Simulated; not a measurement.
# LaP: band gap under strain, part 2 of 2

Plane waves, PAW.

### 8 -3.1 % shear in the xy plane: PBE

It is orthorhombic, Immm (No. 71); a = 4.229 Å, b = 4.362 Å, c = 6.075 Å in the conventional setting, 28.02 Å³ an atom. Near La stand 6 P at 3.04 Å; near P stand 6 La at 3.04 Å.

Input file input.yaml:

```yaml
crystal:
  lattice:
    - [-0.0472322562, 3.0374441269, 3.0374441269]
    - [3.0374441269, -0.0472322562, 3.0374441269]
    - [2.9902118708, 2.9902118708, 0.0]
  atoms:
    - { symbol: La, position: [0.0, 0.0, 0.0] }
    - { symbol: P, position: [0.5, 0.5, 0.5] }
kpoints:
  mp_grid: { grid: [8, 8, 8] }
  band_path:
    path:
      - [0.0, 0.0, 0.0]
      - [0.5, 0.0, 0.5]
      - [0.625, 0.25, 0.625]
      - [0.375, 0.375, 0.75]
      - [0.5, 0.5, 0.5]
      - [0.5, 0.25, 0.75]
    npoints: 1
hamiltonian:
  xc: pbe
scf:
  occupations: { method: fermi_dirac, width: 0.02 }
  n_extra_bands: 4
output:
  forces: true
  stress: true
  eigenvalues: true
```

The program printed (excerpt; [...] marks lines left out):

```text
Warning: RAYON_NUM_THREADS=4 ignored (pool sized by the plan → 4); use --threads N
scf.n_extra_bands = 4 over 8 filled bands (N_el = 16.0): the run solves 12 bands
[...]
Pseudopotentials: kind: paw
Pseudopotential: La, paw, valence charge 11, recommended cutoff 420 eV (normal), La.paw
Pseudopotential: P, paw, valence charge 5, recommended cutoff 420 eV (normal), P.paw
Functional definition: PBE
[...]
Crystal: 2 atoms, lattice volume = 56.034 Å³
Basis set: ecut = 420 eV, 1075 PW (Γ), exchange–correlation on 60×60×60 points (8 copies of the dense FFT grid, shifted against one another)
Bands: 12, of which v1, the nominal top of the filled ones, is band 8 counted from 1 (7 counted from 0)
Symmetry: 8 space group operations
Space group: Immm (ITA 71), of the structure as read, at distance tolerance 3.8e-5 Å
k-points: 95 of 512
[...]
SCF iter   1: F=—  HF=-7008.951451 eV  |F-HF|=—  |Δ(HF+E_count)|=         —  Δρ=9.75e-4  dr2=1.12e-3  ethr=1.77e-3  ⟨swp⟩=5.3  Hψ=6262  notcnv=0
[...]
SCF iter   6: F=-7008.950575 eV  HF=-7008.950575 eV  |F-HF|=1.66e-10  |Δ(HF+E_count)|=   5.61e-9  Δρ=3.01e-6  dr2=2.88e-9  ethr=2.30e-10  ⟨swp⟩=4.0  Hψ=6015  notcnv=0
[...]
NSCF: frozen V_eff on 6 k-points
SCF converged after 6 iterations
Free energy (F): -7008.950575 eV
[...]
E sigma→0 (E₀):  -7008.950479 eV
Entropy (-TS):   -0.000193 eV (-0.097 meV/atom)
Fermi energy:    8.716016 eV
[...]
--- Forces (eV/Å), atoms counted from 1 ---
  atom   1  La     0.00000000     0.00000000     0.00000000
  atom   2  P      0.00000000     0.00000000    -0.00000000
[...]
--- Stress (GPa, compression-positive) ---
       -0.740381       1.054131       0.000000
        1.054131      -0.740381       0.000000
        0.000000       0.000000      -0.774719
  P = ⅓ Tr σ = -0.7518 GPa (-7.518 kbar)
--- Band table (eV; the first three rows and the last of 95) ---
  k-point 0: bands = ["-23.1493", "-6.6790", "-6.6711", "-6.6613", "-0.4182", "8.7271", "8.7785", "8.8411", "10.3610", "10.4785", "10.6346", "11.2301"]
[...]
```

It took 1 s on 4 threads of an Arm CPU, shared host; peak memory 0.37 GiB.

At the PBE level the bands overlap by 0.17 eV: a metal or semimetal.

Levels at the named points, in eV from the top of band v (v: the last filled band by count, c: the next):

```
point    v−1      v      c   c+1
    Γ  -0.06   0.00   1.52  1.64
    X  -0.29  -0.28  -0.17  2.64
    U  -1.15  -1.05   1.23  2.57
    K  -1.15  -1.15   1.29  2.57
    L  -1.89  -1.75   2.27  2.50
    W  -1.13  -1.13   2.02  2.02
```

### 9 -3.1 % shear in the xy plane: r2SCAN

Changes to input.yaml since step 8:

```diff
@@ -20,3 +20,3 @@
 hamiltonian:
-  xc: pbe
+  xc: r2scan
 scf:
```

The program printed (excerpt; [...] marks lines left out):

```text
Warning: RAYON_NUM_THREADS=4 ignored (pool sized by the plan → 4); use --threads N
scf.n_extra_bands = 4 over 8 filled bands (N_el = 16.0): the run solves 12 bands
[...]
[... 4 set-up lines as earlier in the session ...]
[...]
Crystal: 2 atoms, lattice volume = 56.034 Å³
Basis set: ecut = 500 eV, 1431 PW (Γ), exchange–correlation on 128×128×128 points (64 copies of the dense FFT grid, shifted against one another)
Bands: 12, of which v1, the nominal top of the filled ones, is band 8 counted from 1 (7 counted from 0)
[... 2 set-up lines as earlier in the session ...]
k-points: 95 of 512
[...]
SCF iter   1: F=—  HF=-7027.452215 eV  |F-HF|=—  |Δ(HF+E_count)|=         —  Δρ=7.81e-3  dr2=6.44e-2  dr2_τ=7.52e-3  ethr=1.77e-3  ⟨swp⟩=5.4  Hψ=6433  notcnv=0
[...]
SCF iter   6: F=-7027.480070 eV  HF=-7027.480070 eV  |F-HF|=4.30e-9  |Δ(HF+E_count)|=   7.97e-8  Δρ=5.72e-6  dr2=2.61e-8  dr2_τ=2.13e-9  ethr=6.25e-10  ⟨swp⟩=8.3  Hψ=6880  notcnv=0
[...]
NSCF: frozen V_eff on 6 k-points
SCF converged after 6 iterations
Free energy (F): -7027.480070 eV
[...]
E sigma→0 (E₀):  -7027.479989 eV
Entropy (-TS):   -0.000162 eV (-0.081 meV/atom)
Fermi energy:    8.807929 eV
[...]
--- Forces (eV/Å), atoms counted from 1 ---
  atom   1  La     0.00000000     0.00000000     0.00000000
  atom   2  P      0.00000000     0.00000000     0.00000000
[...]
--- Stress (GPa, compression-positive) ---
       -0.094419       1.149076       0.000000
        1.149076      -0.094419       0.000000
        0.000000       0.000000      -0.123152
  P = ⅓ Tr σ = -0.1040 GPa (-1.040 kbar)
--- Band table (eV; the first three rows and the last of 95) ---
  k-point 0: bands = ["-24.2553", "-7.3544", "-7.3479", "-7.3403", "-0.8638", "8.6761", "8.7332", "8.8018", "10.5707", "10.6895", "10.8483", "11.4985"]
[...]
```

Run time: 2.9 s. Hardware: 4 threads of an Arm CPU, shared host; peak memory 0.53 GiB.

r2SCAN gives an indirect gap of 0.04 eV, from Γ to (-0.50, -0.50, 0.00); the least direct gap is 0.27 eV.

Stress along x, y, z: -0.09, -0.09, -0.12 GPa (compression positive); off the diagonal xy, xz, yz: 1.15, 0.00, 0.00 GPa.

### 10 -3.1 % shear in the xy plane: HSE06

Changes to input.yaml since step 9:

```diff
@@ -9,3 +9,3 @@
 kpoints:
-  mp_grid: { grid: [8, 8, 8] }
+  mp_grid: { grid: [6, 6, 6] }
   band_path:
@@ -20,3 +20,3 @@
 hamiltonian:
-  xc: r2scan
+  xc: hse06
 scf:
```

The program printed (excerpt; [...] marks lines left out):

```text
Warning: output.stress: scf.convergence.dr2_threshold = 1e-7 eV (the SCF's general default) is looser than the 2e-10 eV advised for a printed stress (1e-10 eV for each atom of the cell: 2). What an SCF threshold leaves in a stress goes as its square root, and in the free energy as the [...]
Warning: output.stress: scf.exx.energy_threshold = 1e-6 eV is looser than the 2e-8 eV advised for a stress under a hybrid functional (1e-8 eV for each atom of the cell: 2). Every SCF of the exchange loop can meet its threshold on dr2 while the loop round them stops early: no threshold on [...]
Warning: RAYON_NUM_THREADS=4 ignored (pool sized by the plan → 4); use --threads N
scf.n_extra_bands = 4 over 8 filled bands (N_el = 16.0): the run solves 12 bands
[...]
[... 4 set-up lines as earlier in the session ...]
[...]
Crystal: 2 atoms, lattice volume = 56.034 Å³
Basis set: ecut = 420 eV, 1075 PW (Γ), exchange–correlation on 60×60×60 points (8 copies of the dense FFT grid, shifted against one another)
[...]
hybrid outer 2: dexx = +1.451e-6 eV, tail = 8.19e-9 eV, Δε = 4.87e-3 eV (about 9.64e-5 eV left of the loop's levels)
NSCF: frozen V_eff on 6 k-points
hybrid SCF converged: 2 outer / 12 inner (+8 warm-up), last move |dexx| = 1.45e-6 eV, tail = 8.19e-9 eV
Stability not checked: this state was not tested for a lower state beside it, because the functional holds exact exchange (a hybrid, or Hartree-Fock), whose exchange loop this test does not read (fock_operator; see scf.lower_state_search)
Free energy (F): -7014.196555 eV
Frozen-core exchange: fock
[...]
E sigma→0 (E₀):  -7014.196429 eV
Entropy (-TS):   -0.000252 eV (-0.126 meV/atom)
Fermi energy:    8.734493 eV
[...]
--- Forces (eV/Å), atoms counted from 1 ---
  atom   1  La     0.00000000     0.00000000    -0.00000000
  atom   2  P      0.00000000     0.00000000    -0.00000000
[...]
--- Stress (GPa, compression-positive) ---
       -0.933302       1.218738       0.000000
        1.218738      -0.933302       0.000000
        0.000000       0.000000      -0.965896
  P = ⅓ Tr σ = -0.9442 GPa (-9.442 kbar)
--- Band table (eV; the first three rows and the last of 46) ---
  k-point 0: bands = ["-25.9777", "-8.3597", "-8.3519", "-8.3429", "-1.8342", "8.5664", "8.6295", "8.7092", "10.6623", "10.7887", "10.9585", "11.5975"]
[...]
```

Wall time 44 s (4 threads of an Arm CPU, shared host); peak memory 1.9 GiB.

HSE06 gives an indirect gap of 0.07 eV, from Γ to (-0.50, -0.50, 0.00); the least direct gap is 0.44 eV.

### 11 Gaps side by side

This closing draws on all 2 parts.

Least gap in eV (negative: overlap):

```
                                state    PBE  r2SCAN  HSE06
+5.2 % equal strain in all directions   0.20    0.42   0.50
          +5.8 % strain along z alone  -0.03    0.19   0.24
         -3.1 % shear in the xy plane  -0.17    0.04   0.07
```

In words: In PBE the gap is least under -3.1 % shear in the xy plane (-0.17 eV) and largest under +5.2 % equal strain in all directions (0.20 eV). Spin-orbit coupling is left out of the table, though the cell holds La (Z = 57); in an element this heavy it can shift bands and gaps by tenths of an eV.
